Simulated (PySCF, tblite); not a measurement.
**C6H10As radical: geometry, infrared bands and EPR parameters**

Wanted: the infrared bands and EPR parameters of C6H10As radical (`C1C[C]1C1C[AsH]C1`), by calculation.

Computed with tblite 0.8.0 and PySCF 2.14.0, with density-fitted response routines of our own, on a single molecule in the gas phase. Atoms are numbered from 0 throughout.

## (1) The starting structure

17 atoms, charge 0, multiplicity 2; geometry from: force field or distance geometry start.

Bonds of the start (Å): C0–C1 1.51, C1–C2 1.51, C2–C3 1.53, C3–C4 1.52, C4–As5 1.96, As5–C6 1.97, C2–C0 1.52, C6–C3 1.53, C0–H7 1.10, C0–H8 1.11, C1–H9 1.13, C1–H10 1.10, C3–H11 1.12, C4–H12 1.11, C4–H13 1.11, As5–H14 1.57, C6–H15 1.11, C6–H16 1.12.

## (2) Relaxing the molecule with GFN2-xTB

The job: settings as JSON, then the geometry in Å.

```
{"job": {"kind": "relax", "xc": "GFN2-xTB", "basis": "xTB"}, "charge": 0, "multiplicity": 2}
C      1.993800     0.430100    -0.660200
C      1.726000     1.031800     0.702500
C      0.571200     0.766600    -0.227900
C     -0.248500    -0.472400     0.151700
C     -1.057100    -1.020800    -1.014800
As    -2.826700    -0.653000    -0.245100
C     -1.439600    -0.118100     1.046100
H      2.277800    -0.636200    -0.641100
H      2.426900     1.149400    -1.381600
H      1.859900     0.310000     1.556200
H      2.015000     2.094400     0.793300
H      0.357400    -1.293100     0.625900
H     -0.909200    -0.456500    -1.959800
H     -0.899800    -2.111800    -1.160100
H     -2.860100     0.789300    -0.867900
H     -1.513500     0.960700     1.313400
H     -1.480500    -0.758500     1.959600
```

Run with:

```
$ OMP_NUM_THREADS=1 python probes_run.py task.json out
```

One launch serves the whole session: the jobs run in the order shown.

**Question.** This job is followed by: GFN2-xTB harmonic vibrations, gas phase; UKS B3LYP, def2-TZVP-core on As, pcH-1 on C H, non-relativistic, mean-field spin-orbit, GIAO. Predict these results of the whole session: strongest single infrared mode (GFN2-xTB); zero-point energy (GFN2-xTB); g(iso) (B3LYP); ⟨S²⟩; largest a(iso) (averaged by class); surface potential, least and greatest.

**Answer**, as computed:

| quantity | value |
| --- | --- |
| strongest single infrared mode (GFN2-xTB) | 1868 cm⁻¹, 641 km/mol |
| zero-point energy (GFN2-xTB) | 84.9 kcal/mol |
| g(iso) (B3LYP) | 2.00449 |
| ⟨S²⟩ | 0.753 (exact 0.75) |
| largest a(iso) (averaged by class) | 13C on C2, 280.0 MHz |
| surface potential, least and greatest | -0.73 V and 0.69 V |

Relaxing lowered the energy by 0.828 eV in 75 steps; the close pair that moved most is As5–H14, from 1.571 to 1.511 Å. No mode is imaginary among the 45: a minimum at this level. The strongest single mode, at 1868 cm⁻¹, moves mainly H14. GFN2-xTB is a fitted tight-binding method: band positions and strengths are rough. Its intensities can rank the bands wrongly. C2 carries the largest spin population, 0.91 e. The isotropic g lies 2.2 ppt above the free-electron value. The hyperfine terms hold no scalar relativity, which the heavier nuclei need.

Wall time with 17 atoms in the input: PySCF, 3 min, on one thread of Arm Neoverse V2. Time covers all that its run computed. The hosts were shared, so the times are rough.
